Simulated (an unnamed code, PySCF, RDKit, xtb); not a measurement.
**C2H4BClF2: a search for the lowest isomer**

Only the formula C2H4BClF2 is given. Aim: find the structure of lowest free energy at 298.15 K, then its properties.

Plan: many cheap relaxations first (GFN2-xTB), then density-functional screening, relaxation at PBE0-D3(BJ)/def2-SVP, vibrations and a final energy. The numbers are computed, not measured.

7 further runs of the same task are left out: 7 set aside as unsound or not needed.

**1. Possible bonding patterns**

A program enumerates the bonding patterns with one Lewis structure each (two rings at most, one unusual centre or charged pair), with their diastereomers. O–O, O–halogen and N–halogen bonds and N–N–N chains are not drawn. That gives 54 candidates.

c004 [CH2+][B@@H-](F)[C@H](F)Cl; c008 F[BH2-][CH+][C@H](F)Cl; c015 BC(F)(F)CCl; c029 [CH2+][BH2-]C(F)(F)Cl; c079 B[C@](F)(Cl)CF; c082 C[C@H](F)B(F)Cl; c115 C[B@-](F)(Cl)[CH+]F; c123 [CH2+][B@-](F)(Cl)CF; c126 B[C@H](Cl)C(F)F; c184 FC(F)CBCl; c186 CBC(F)(F)Cl; c202 FCB(Cl)CF; c204 F[CH+][BH2-][C@H](F)Cl; c210 C[B@H-](F)[C+](F)Cl; c240 FC(F)[BH2-][CH+]Cl; c273 [BH3-][CH+]C(F)(F)Cl; c300 FB(F)CCCl; c313 [CH2+][B-](F)(F)CCl; c314 FC[C@H](F)BCl; c323 [CH2+][B@H-](F)[C@H](F)Cl; c372 FC[CH+][B@H-](F)Cl; c400 FCCB(F)Cl; c423 FCB[C@H](F)Cl; c434 F[CH+][B@H-](F)CCl; c451 B[C@@H](F)[C@H](F)Cl; c476 FC(F)[CH+][BH2-]Cl; c483 F[CH+][B@H-](Cl)CF; c527 FB[C@H](Cl)CF; c551 C[B-](F)(F)[CH+]Cl; c559 F[BH2-][C+](Cl)CF; c570 [BH3-][C+](F)[C@H](F)Cl; c587 CB(Cl)C(F)F; c612 FC[BH2-][C+](F)Cl; c624 C[C+](F)[B@H-](F)Cl; c626 C[C@](F)(Cl)BF; c647 CC(F)(F)BCl; c682 FBC[C@H](F)Cl; c688 F[BH2-][C+](F)CCl; c695 F[BH-](F)[CH+]CCl; c700 B[C@H](F)[C@H](F)Cl; and 14 more.

Candidates are built by distance geometry, with a force field where one applies, in up to four conformers (letters a to d). 10 starts with atoms placed at random are added, to find patterns that the rules miss.

**2. First filter: tight binding**

All 118 starts are relaxed the same way. One of them, c967b (enumerated, embedded by distance geometry and UFF), in full:

File start.xyz:

```xyz
10
c967b
C      0.905162     2.061688     0.628739
C     -0.018436     0.889316     0.228453
B      0.195150    -0.546652     0.804560
Cl    -1.237399     1.186398    -1.008156
F      1.285431    -0.566886     1.809210
F     -0.952012    -0.968435     1.449352
H      0.745116     2.228974     1.762874
H      0.511072     2.969168     0.118114
H      1.952914     1.825709     0.413596
H      0.435801    -1.295892    -0.084567
```

The run is started by

```console
$ xtb start.xyz --gfn 2 --opt
```

Standard output, cut to the lines that bear on the results:

```text
* xtb version 6.7.1
[...]
          :  # basis functions                  34          :
[...]
          :  # electrons                        36          :
[...]
          :  Hamiltonian                  GFN2-xTB          :
[...]
          :  net charge                          0          :
          :  unpaired electrons                  0          :
[...]
   *** convergence criteria satisfied after 17 iterations ***
[...]
   *** GEOMETRY OPTIMIZATION CONVERGED AFTER 52 ITERATIONS ***
[...]
   *** convergence criteria satisfied after 3 iterations ***
[...]
         ::                     SUMMARY                     ::
         :::::::::::::::::::::::::::::::::::::::::::::::::::::
         :: total energy             -21.662883173208 Eh    ::
         :: gradient norm              0.000621732501 Eh/a0 ::
         :: HOMO-LUMO gap              4.510967875907 eV    ::
         ::.................................................::
         :: SCC energy               -21.791920776379 Eh    ::
         :: -> isotropic ES            0.057270574654 Eh    ::
         :: -> anisotropic ES         -0.000273522469 Eh    ::
         :: -> anisotropic XC         -0.000640119365 Eh    ::
         :: -> dispersion             -0.005466056393 Eh    ::
         :: repulsion energy           0.129037603170 Eh    ::
         :: add. restraining           0.000000000000 Eh    ::
         :: total charge              -0.000000000000 e     ::
         :::::::::::::::::::::::::::::::::::::::::::::::::::::
[...]
        18        2.0000           -0.4234137             -11.5217 (HOMO)
        19                         -0.2576387              -7.0107 (LUMO)
[...]
          | TOTAL ENERGY              -21.662883173208 Eh   |
          | GRADIENT NORM               0.000621732501 Eh/α |
          | HOMO-LUMO GAP               4.510967875907 eV   |
           -------------------------------------------------
[...]
```

**3. Distinct minima at GFN2-xTB**

117 of the 118 relaxations converged; 41 ended on a minimum already found. 76 distinct structures remain, the lowest 22 here:

```
label  start                  SMILES after     spin  energy (kcal/mol)           note
c300b  drawn                     FB(F)CCCl  singlet                0.0               
c313b  drawn                     FB(F)CCCl  singlet                0.4  bonds changed
c967b  drawn               C[C@H](Cl)B(F)F  singlet                1.4  bonds changed
c961b  drawn               C[C@H](Cl)B(F)F  singlet                2.6               
c372a  drawn                     FCCB(F)Cl  singlet               11.9  bonds changed
c400a  drawn                     FCCB(F)Cl  singlet               12.2               
c372b  drawn                     FCCB(F)Cl  singlet               12.2  bonds changed
c400b  drawn                     FCCB(F)Cl  singlet               12.5               
c115a  drawn               C[C@H](F)B(F)Cl  singlet               15.5  bonds changed
c082a  drawn               C[C@H](F)B(F)Cl  singlet               16.1               
c210b  drawn  [CH3][C]1([F])[Cl][BH]1[F] ‡  singlet               31.9  bonds changed
c682b  drawn                 FBC[C@H](F)Cl  singlet               32.6               
c682a  drawn                 FBC[C@H](F)Cl  singlet               32.7               
c210a  drawn  [CH3][C]([F])([Cl])[BH][F] ‡  singlet               33.9  bonds changed
c527b  drawn   [F][CH2][CH]1[Cl][BH]1[F] ‡  singlet               35.0  bonds changed
c527a  drawn                 FB[C@H](Cl)CF  singlet               35.4               
c559a  drawn                 FB[C@H](Cl)CF  singlet               35.8  bonds changed
c434b  drawn                 FB[C@H](F)CCl  singlet               36.6  bonds changed
c695b  drawn   [F][BH][CH]([F])[CH2][Cl] ‡  singlet               36.6  bonds changed
c948b  drawn                 FB[C@H](Cl)CF  singlet               36.9  bonds changed
c559b  drawn                 FB[C@H](Cl)CF  singlet               36.9  bonds changed
c948a  drawn                 FB[C@H](Cl)CF  singlet               36.9  bonds changed
```

‡ marks the bonded skeleton alone, with all bonds drawn single: no Lewis structure was assigned that passes a check against the bond lengths.

**4. Second filter: single points**

A choice of the minima (the low ones first, few conformers of a pattern, up to a cap) and the lowest that fell apart get a single point at r2SCAN-D4/def2-SVP on the tight-binding geometry, and one at HF/STO-3G for comparison. The lowest singlets are also tried as triplets at the same geometry (label ending in t). Within 30 kcal/mol but not screened, among others: c372b, c400b. The first, c300b:

File input.yaml:

```yaml
crystal:
  periodic: [false, false, false]
  atoms:
    - {symbol: C, position_ang: [0.621631, 0.023750, -1.749352]}
    - {symbol: C, position_ang: [1.316500, -1.310658, -1.511108]}
    - {symbol: B, position_ang: [-0.633574, -0.067149, -2.706177]}
    - {symbol: Cl, position_ang: [2.720303, -1.103837, -0.424772]}
    - {symbol: F, position_ang: [-1.349344, 0.987703, -3.027201]}
    - {symbol: F, position_ang: [-1.054999, -1.189999, -3.247521]}
    - {symbol: H, position_ang: [0.313178, 0.447211, -0.789074]}
    - {symbol: H, position_ang: [1.340246, 0.737721, -2.161208]}
    - {symbol: H, position_ang: [0.649926, -2.026378, -1.031685]}
    - {symbol: H, position_ang: [1.696789, -1.732652, -2.440408]}
basis:
  gaussian:
    orbitals: def2-SVP
hamiltonian:
  xc: r2scan
  dispersion: d4
scf:
  lower_state_search: off
output: {orbitals: {seedname: orbitals}}
```

The run is started by

```console
$ dft run input.yaml --threads 2 --pin off --max-ram 4350MiB --events-out events.jsonl --progress --plain --runs-dir runs
```

Standard output, cut to the lines that bear on the results:

```text
Warning: RAYON_NUM_THREADS=2 ignored (pool sized by the plan → 2); use --threads N
Functional definition: r2SCAN
  name "r2SCAN"
[...]
1193 factors; their error is unknown
[...]
mean field -20760.52361794 eV, -762.9351709710 hartree, gradient 3.6e-6 eV, S^2 0.000000; 0 other end points of the search recorded, 0 dependent functions left out
reference -20760.52362657 eV, -762.9351712880 hartree; 28, 28 occupied and 80, 80 virtual orbitals, 1193 factors
Total energy: -20760.57275951 eV, -762.9369768904 hartree
Checks for a lower state left out: stability, starts, cluster_reference, orbital_swaps, neighbouring_geometries, increment
```

Wall time 1 s (2 threads of Intel Xeon 6975P-C (Granite Rapids), shared host).

Relative energies in kcal/mol, each column from its lowest structure that stays in one piece:

```
 label           SMILES     spin  GFN2-xTB  HF/STO-3G  r2SCAN-D4/def2-SVP
 c313b        FB(F)CCCl  singlet       0.4        0.0                 0.0
 c300b        FB(F)CCCl  singlet       0.0        0.0                 0.4
 c967b  C[C@H](Cl)B(F)F  singlet       1.4        0.6                 1.2
 c961b  C[C@H](Cl)B(F)F  singlet       2.6        0.8                 2.6
 c372a        FCCB(F)Cl  singlet      11.9       17.9                18.1
 c400a        FCCB(F)Cl  singlet      12.2       17.8                18.5
 c082a  C[C@H](F)B(F)Cl  singlet      16.1       19.9                21.2
 c115a  C[C@H](F)B(F)Cl  singlet      15.5       21.9                21.5
  c245       C#C.Cl.FBF  singlet      54.7      123.9                76.5
c967bt  C[C@H](Cl)B(F)F  triplet         –          –               130.1
c313bt        FB(F)CCCl  triplet         –          –               160.6
```

**5. A second chance for lost patterns**

Some ordinary bonding patterns rearranged or fell apart under GFN2-xTB. Their starts are relaxed at r2SCAN-D4/def2-SVP instead (label ending in r). The first, c186ar:

File input.yaml:

```yaml
crystal:
  periodic: [false, false, false]
  atoms:
    - {symbol: C, position_ang: [-1.024834, 1.206396, 2.002675]}
    - {symbol: C, position_ang: [1.430874, 0.332710, 1.185903]}
    - {symbol: B, position_ang: [-0.131985, 0.242256, 1.144106]}
    - {symbol: Cl, position_ang: [2.002348, 1.911197, 0.578683]}
    - {symbol: F, position_ang: [1.908899, 0.181634, 2.458648]}
    - {symbol: F, position_ang: [2.015936, -0.666487, 0.362373]}
    - {symbol: H, position_ang: [-0.771749, 1.089103, 3.077353]}
    - {symbol: H, position_ang: [-0.875756, 2.260292, 1.700368]}
    - {symbol: H, position_ang: [-2.108881, 0.990550, 1.821140]}
    - {symbol: H, position_ang: [-0.656534, -0.586289, 0.484038]}
basis:
  gaussian:
    orbitals: def2-SVP
magnetization:
  spin_polarized: false
  initial_magnetization: 0
hamiltonian:
  xc: r2scan
  dispersion: d4
scf:
  lower_state_search: off
relax:
  f_tol: 0.01
output: {orbitals: {seedname: orbitals}}
```

The run is started by

```console
$ dft run input.yaml --threads 2 --pin off --max-ram 4350MiB --events-out events.jsonl --progress --plain --runs-dir runs
```

Standard output, cut to the lines that bear on the results:

```text
Warning: RAYON_NUM_THREADS=2 ignored (pool sized by the plan → 2); use --threads N
[...]
[... 2 set-up lines as earlier in the session ...]
[...]
1193 factors; their error is unknown
[...]
mean field -20756.37027165 eV, -762.7825383102 hartree, gradient 4.1e-6 eV, S^2 0.000000; 0 other end points of the search recorded, 0 dependent functions left out
[...]
reference -20756.37027908 eV, -762.7825385832 hartree; 28, 28 occupied and 80, 80 virtual orbitals, 1193 factors
[...]
Atom 6 at    -1.429343     0.484795     2.823192 Å, force     0.001304     0.000305    -0.000256 eV/Å
Atom 7 at    -0.433076     1.944464     2.608552 Å, force     0.000033    -0.000493    -0.000041 eV/Å
Atom 8 at    -1.838330     1.609985     1.534435 Å, force     0.001391    -0.000184     0.001458 eV/Å
Atom 9 at    -0.549909    -0.509978     0.338430 Å, force     0.000077    -0.001342    -0.000410 eV/Å
Dipole moment:    -0.241598    -0.026182     0.180791 e Å
Checks for a lower state left out: stability, starts, cluster_reference, orbital_swaps, neighbouring_geometries, increment
```

Run time: 38 s. Hardware: 2 threads of Intel Xeon 6975P-C (Granite Rapids), shared host.

Energies at r2SCAN-D4/def2-SVP after that relaxation, from the lowest structure of the screen (which was not relaxed at this level):

```
 label          SMILES     spin  energy (kcal/mol)
c186ar     CBC(F)(F)Cl  singlet               87.4
c626ar  C[C@](F)(Cl)BF  singlet               52.7
```

**6. Refinement at PBE0-D3(BJ)/def2-SVP**

6 candidates are relaxed at PBE0-D3(BJ)/def2-SVP (chosen among the lowest in one piece). The first, c313b:

File input.yaml:

```yaml
crystal:
  periodic: [false, false, false]
  atoms:
    - {symbol: C, position_ang: [0.133594, 2.305967, -0.285594]}
    - {symbol: C, position_ang: [1.273835, 1.988046, -1.248362]}
    - {symbol: B, position_ang: [0.157230, 1.455523, 1.053639]}
    - {symbol: Cl, position_ang: [1.125899, 0.309516, -1.841123]}
    - {symbol: F, position_ang: [1.260963, 0.977375, 1.582582]}
    - {symbol: F, position_ang: [-0.927935, 1.215406, 1.756939]}
    - {symbol: H, position_ang: [-0.822022, 2.179946, -0.797832]}
    - {symbol: H, position_ang: [0.202346, 3.367328, -0.025585]}
    - {symbol: H, position_ang: [2.242626, 2.061576, -0.755281]}
    - {symbol: H, position_ang: [1.249203, 2.632507, -2.126377]}
basis:
  gaussian:
    orbitals: def2-SVP
hamiltonian:
  xc: pbe0
  dispersion: d3bj
scf:
  lower_state_search: off
relax:
  f_tol: 0.003
```

The run is started by

```console
$ dft run input.yaml --threads 2 --pin off --max-ram 4350MiB --events-out events.jsonl --progress --plain --runs-dir runs
```

Standard output, cut to the lines that bear on the results:

```text
Warning: RAYON_NUM_THREADS=2 ignored (pool sized by the plan → 2); use --threads N
[...]
Functional definition: PBE0
  name "PBE0"
[...]
1166 factors; integrals over basis functions are off by at most 3.1e-4 eV
[...]
mean field -20752.67037436 eV, -762.6465695924 hartree, gradient 6.5e-6 eV, S^2 0.000000; 0 other end points of the search recorded, 0 dependent functions left out
[...]
Atom 6 at    -0.838858     2.265727    -0.767660 Å, force     0.000650     0.000159     0.000231 eV/Å
Atom 7 at     0.265889     3.382883     0.041998 Å, force    -0.000217    -0.000053     0.000198 eV/Å
Atom 8 at     2.244515     2.074586    -0.777772 Å, force    -0.000449     0.000197    -0.000034 eV/Å
Atom 9 at     1.228821     2.585012    -2.153962 Å, force    -0.000271    -0.000380     0.000831 eV/Å
Dipole moment:     0.024353     0.536207    -0.146570 e Å
Checks for a lower state left out: stability, starts, cluster_reference, orbital_swaps, neighbouring_geometries, increment
```

Wall time 17 s (2 threads of Intel Xeon 6975P-C (Granite Rapids), shared host).

Energy change by step (eV): 0.0000, -0.0261, -0.0284, -0.0302, -0.0310, -0.0320, -0.0322, -0.0328, -0.0329, -0.0330, -0.0330, -0.0330, -0.0331, -0.0331.

After the run. Bond lengths: C1–C2 1.514 Å, C1–B3 1.569 Å, C2–Cl4 1.794 Å, B3–F5 1.321 Å, B3–F6 1.319 Å, C1–H7 1.100 Å, C1–H8 1.107 Å, C2–H9 1.098 Å, C2–H10 1.098 Å. Some angles: C1–C2–Cl4 110.2°, C2–C1–B3 113.0°, C1–B3–F5 121.1°, C1–B3–F6 122.2°, F5–B3–F6 116.7°, C1–C2–H9 111.8°, C1–C2–H10 112.6°, Cl4–C2–H9 106.6°, Cl4–C2–H10 106.7°, C2–C1–H7 110.8°.

**7. The relaxed candidates**

```
label     spin  r2SCAN-D4/def2-SVP (kcal/mol)  PBE0-D3(BJ)/def2-SVP, relaxed (kcal/mol)   time
c313b  singlet                            0.0                                       0.0   17 s
c300b  singlet                            0.4                                       0.5  8.7 s
c967b  singlet                            1.2                                       1.5    9 s
c961b  singlet                            2.6                                       2.8   26 s
c372a  singlet                           18.1                                      17.1   16 s
c400a  singlet                           18.5                                      17.7   10 s
```

c313b: Bond lengths: C1–C2 1.514 Å, C1–B3 1.569 Å, C2–Cl4 1.794 Å, B3–F5 1.321 Å, B3–F6 1.319 Å, C1–H7 1.100 Å, C1–H8 1.107 Å, C2–H9 1.098 Å, C2–H10 1.098 Å. Some angles: C1–C2–Cl4 110.2°, C2–C1–B3 113.0°, C1–B3–F5 121.1°, C1–B3–F6 122.2°, F5–B3–F6 116.7°, C1–C2–H9 111.8°, C1–C2–H10 112.6°, Cl4–C2–H9 106.6°, Cl4–C2–H10 106.7°, C2–C1–H7 110.8°.

c300b: Bond lengths: C1–C2 1.512 Å, C1–B3 1.564 Å, C2–Cl4 1.790 Å, B3–F5 1.319 Å, B3–F6 1.322 Å, C1–H7 1.104 Å, C1–H8 1.104 Å, C2–H9 1.098 Å, C2–H10 1.098 Å. Some angles: C1–C2–Cl4 111.9°, C2–C1–B3 114.7°, C1–B3–F5 121.2°, C1–B3–F6 122.2°, F5–B3–F6 116.6°, C1–C2–H9 111.7°, C1–C2–H10 111.7°, Cl4–C2–H9 106.7°, Cl4–C2–H10 106.7°, C2–C1–H7 110.5°.

c967b: Bond lengths: C1–C2 1.510 Å, C2–B3 1.573 Å, C2–Cl4 1.823 Å, B3–F5 1.318 Å, B3–F6 1.318 Å, C1–H7 1.099 Å, C1–H8 1.100 Å, C1–H9 1.102 Å, C2–H10 1.099 Å. Some angles: C1–C2–B3 116.6°, C1–C2–Cl4 110.7°, B3–C2–Cl4 99.3°, C2–B3–F5 121.0°, C2–B3–F6 121.6°, F5–B3–F6 117.4°, C1–C2–H10 112.1°, B3–C2–H10 111.7°, Cl4–C2–H10 105.2°, C2–C1–H7 111.1°.

c961b: Bond lengths: C1–C2 1.522 Å, C2–B3 1.575 Å, C2–Cl4 1.794 Å, B3–F5 1.312 Å, B3–F6 1.321 Å, C1–H7 1.099 Å, C1–H8 1.100 Å, C1–H9 1.101 Å, C2–H10 1.104 Å. Some angles: C1–C2–B3 112.6°, C1–C2–Cl4 110.9°, B3–C2–Cl4 111.3°, C2–B3–F5 124.3°, C2–B3–F6 118.5°, F5–B3–F6 117.2°, C1–C2–H10 109.0°, B3–C2–H10 106.9°, Cl4–C2–H10 105.9°, C2–C1–H7 110.7°.

**8. Are they minima? Harmonic frequencies**

The lowest few in one piece go on as finalists (c372a, c400a drop out). Harmonic vibrations at PBE0-D3(BJ)/def2-SVP test each finalist and give the zero-point energy and the thermal terms. The first, c313b:

File input.yaml:

```yaml
crystal:
  periodic: [false, false, false]
  atoms:
    - {symbol: C, position_ang: [0.143155, 2.329104, -0.274979]}
    - {symbol: C, position_ang: [1.253755, 1.974819, -1.241300]}
    - {symbol: B, position_ang: [0.156489, 1.447601, 1.022637]}
    - {symbol: Cl, position_ang: [1.101890, 0.263995, -1.760425]}
    - {symbol: F, position_ang: [1.293523, 1.087594, 1.590312]}
    - {symbol: F, position_ang: [-0.953441, 1.081868, 1.634157]}
    - {symbol: H, position_ang: [-0.838858, 2.265727, -0.767660]}
    - {symbol: H, position_ang: [0.265889, 3.382883, 0.041998]}
    - {symbol: H, position_ang: [2.244515, 2.074586, -0.777772]}
    - {symbol: H, position_ang: [1.228821, 2.585012, -2.153962]}
basis:
  gaussian:
    orbitals: def2-SVP
hamiltonian:
  xc: {name: PBE0}
  dispersion: d3bj
scf:
  lower_state_search: off
phonons: {}
```

The run is started by

```console
$ dft run input.yaml --threads 2 --pin off --max-ram 4350MiB --events-out events.jsonl --progress --plain --runs-dir runs
```

Standard output, cut to the lines that bear on the results:

```text
Warning: RAYON_NUM_THREADS=2 ignored (pool sized by the plan → 2); use --threads N
[... 2 set-up lines as earlier in the session ...]
[...]
1164 factors; integrals over basis functions are off by at most 3.1e-4 eV
[...]
mean field -20752.70199312 eV, -762.6477315606 hartree, gradient 6.3e-6 eV, S^2 0.000000; 0 other end points of the search recorded, 0 dependent functions left out
[...]
Atom 9 at     1.228821     2.585012    -2.153962 Å, force    -0.000259    -0.000370     0.000824 eV/Å
Dipole moment:     0.024346     0.536207    -0.146572 e Å
Vibrations: 37.75 79.70 184.30 305.95 416.75 471.38 563.59 689.11 755.24 869.42 942.10 1031.70 1128.86 1189.25 1253.47 1313.38 1409.24 1414.23 1455.45 1472.15 3050.66 3111.60 3139.08 3183.56 cm⁻¹, zero-point energy 1.826779 eV
Checks for a lower state left out: stability, starts, cluster_reference, orbital_swaps, neighbouring_geometries, increment
```

Run time: 62 s. Hardware: 2 threads of Intel Xeon 6975P-C (Granite Rapids), shared host.

**9. Thermal terms of the finalists**

At 298.15 K and 1 atm, ideal gas, rigid rotor and harmonic oscillator:

```
label           SMILES     spin  point group  lowest mode (cm⁻¹)  zero-point (kcal/mol)  G − E (kcal/mol)
c313b        FB(F)CCCl  singlet           C1                  38                   42.1              21.4
c300b        FB(F)CCCl  singlet           Cs                  43                   42.0              21.5
c967b  C[C@H](Cl)B(F)F  singlet           C1                  57                   41.9              21.5
c961b  C[C@H](Cl)B(F)F  singlet           C1                  15                   41.8              20.8
```

Chiral structures get −RT ln 2 for their mirror image.

**10. The final energy**

Single points at CCSD(T)/def2-SVP + MP2/def2-TZVPP - MP2/def2-SVP on the refined geometries decide the order.

c313b, CCSD(T)/def2-SVP:

input.yaml, as its differences from that of step 8:

```diff
@@ -14,9 +14,3 @@
 basis:
-  gaussian:
-    orbitals: def2-SVP
-hamiltonian:
-  xc: {name: PBE0}
-  dispersion: d3bj
-scf:
-  lower_state_search: off
-phonons: {}
+  gaussian: {orbitals: def2-SVP}
+correlation: {method: ccsd_t, frozen_orbitals: {C: 1, H: 0, Cl: 5, B: 1, F: 1}}
```

The run is started by

```console
$ dft run input.yaml --threads 2 --pin off --max-ram 4350MiB --events-out events.jsonl --progress --plain --runs-dir runs
```

Standard output, cut to the lines that bear on the results:

```text
Warning: RAYON_NUM_THREADS=2 ignored (pool sized by the plan → 2); use --threads N
Functional definition: HF
  name "HF"
[...]
1056 factors; integrals over basis functions are off by at most 1.4e-3 eV
[...]
mean field -20704.78847262 eV, -760.8869421589 hartree, gradient 1.3e-6 eV, S^2 0.000000; 0 other end points of the search recorded, 0 dependent functions left out
10 core orbitals not correlated: weight in the atoms' cores, before any rotation towards them, 1.000 or more for the frozen orbitals, at most 0.000 for the correlated occupied ones
reference -20704.78847262 eV, -760.8869421589 hartree; 18, 18 occupied and 80, 80 virtual orbitals, 1056 factors
second order -23.42578934 eV of doubles, -0.00000000 eV of singles
cycle   1  -24.00175154 eV  change   -5.8e-1 eV  update   1.0e-1
[...]
cycle   8  -24.62498117 eV  change    3.9e-5 eV  update   3.0e-5
perturbative correction -0.56654238 eV, -0.0208200485 hartree
Total energy: -20729.97999617 eV, -761.8127135741 hartree
```

Run time: 6 s. Hardware: 2 threads of Intel Xeon 6975P-C (Granite Rapids), shared host; peak memory 0.55 GiB.

(Part 1 of 2 ends here.)
